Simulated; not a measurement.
# Cu2B4Pd: from a guess to a relaxed structure

Where does this trial cell of Cu2B4Pd go when cell and atoms are let free?

Computed with an electronic-structure code (DFT PBE, scalar-relativistic, plane waves, PAW, unless a step's input says otherwise).

1 further run of the same task is left out (it didn't finish).

**1. Starting point**

The structure is hexagonal, space group P6/mmm (No. 191). The conventional cell has a = 4.828 Å, b = 4.828 Å, c = 3.065 Å, α = 90.00°, β = 90.00°, γ = 120.00°. Around Cu (site symmetry -6m2) lie 3 B at 1.39 Å. B (site symmetry mmm) has 2 Cu at 1.39 Å as nearest neighbours. Around B (site symmetry 6/mmm) lie 2 Pd at 1.53 Å. Pd (site symmetry 6/mmm) is surrounded by 2 B at 1.53 Å.

Coordinates:

```xyz
7
Lattice="4.8282 0.0000 0.0000 -2.4141 4.1813 0.0000 0.0000 0.0000 3.0649" Properties=species:S:1:pos:R:3 pbc="T T T"
Cu    0.0000    2.7876    0.0000
Cu    2.4141    1.3938    0.0000
B     2.4141    0.0000    0.0000
B    -1.2071    2.0907    0.0000
B     1.2071    2.0907    0.0000
B     0.0000    0.0000    1.5325
Pd    0.0000    0.0000    0.0000
```

The cell is invented: random cell by space group and Wyckoff sites (P6/mmm, No. 191). The dimensions are guesses.

**2. Probe: one point on a coarse mesh**

input.yaml

```yaml
crystal:
  lattice:
    - [4.82820057, 0.0, 0.0]
    - [-2.41410028, 4.18134435, 0.0]
    - [0.0, 0.0, 3.06490078]
  atoms:
    - { symbol: Cu, position: [0.33333333, 0.66666667, 0.0] }
    - { symbol: Cu, position: [0.66666667, 0.33333333, 0.0] }
    - { symbol: B, position: [0.5, 0.0, 0.0] }
    - { symbol: B, position: [0.0, 0.5, 0.0] }
    - { symbol: B, position: [0.5, 0.5, 0.0] }
    - { symbol: B, position: [0.0, 0.0, 0.5] }
    - { symbol: Pd, position: [0.0, 0.0, 0.0] }
basis:
  ecutwfc: 420
kpoints:
  mp_grid: { grid: [6, 6, 6] }
hamiltonian:
  xc: pbe
scf:
  occupations: { method: gaussian, width: 0.1 }
  lower_state_search: "off"
output:
  forces: true
  stress: true
  eigenvalues: true
```

The run is started by

```
$ dft run input.yaml --threads 1 --pin off --max-ram 2560MiB --backend cpu --events-out ev --progress --plain --runs-dir out
```

What it wrote, shortened:

```text
Warning: RAYON_NUM_THREADS=1 ignored (pool sized by the plan → 1); use --threads N
[...]
Pseudopotentials: kind: paw
Pseudopotential: Cu, paw, valence charge 19, recommended cutoff 420 eV (normal), Cu.paw
Pseudopotential: B, paw, valence charge 3, recommended cutoff 420 eV (normal), B.paw
Pseudopotential: Pd, paw, valence charge 18, recommended cutoff 420 eV (normal), Pd.paw
Functional definition: PBE
[...]
Crystal: 7 atoms, lattice volume = 61.875 Å³
Basis set: ecut = 420 eV, 1199 PW (Γ), exchange–correlation on 72×72×48 points (8 copies of the dense FFT grid, shifted against one another)
Bands: 41, of which v1, the nominal top of the filled ones, is band 34 counted from 1 (33 counted from 0)
Symmetry: 24 space group operations
[...]
E sigma→0 (E₀):  -20803.170236 eV
Entropy (-TS):   -0.015514 eV (-2.216 meV/atom)
Fermi energy:    16.988667 eV
[...]
--- Forces (eV/Å), atoms counted from 1 ---
  atom   1  Cu     0.00000000    -0.00000000    -0.00000000
  atom   2  Cu    -0.00000000     0.00000000     0.00000000
  atom   3  B      0.00000000    -0.00000000    -0.00000000
  atom   4  B      0.00000000     0.00000000    -0.00000000
  atom   5  B      0.00000000    -0.00000000    -0.00000000
  atom   6  B     -0.00000000     0.00000000    -0.00000000
  atom   7  Pd     0.00000000     0.00000000    -0.00000000
[...]
--- Stress (GPa, compression-positive) ---
      273.671075      -0.000000       0.000000
       -0.000000     273.671075       0.000000
        0.000000       0.000000     163.885295
  P = ⅓ Tr σ = 237.0758 GPa (2370.758 kbar)
--- Band table (eV; the first three rows and the last of 28) ---
[...]
```

Wall time 5.1 s (1 thread of Arm Neoverse V2, shared host); peak memory 0.36 GiB.

Read-out: pressure 237.1 GPa, largest force 0.00 eV/Å, gap on this mesh none (metal). A cheap, loose relaxation comes first.

(Part 1 of 3 ends here.)
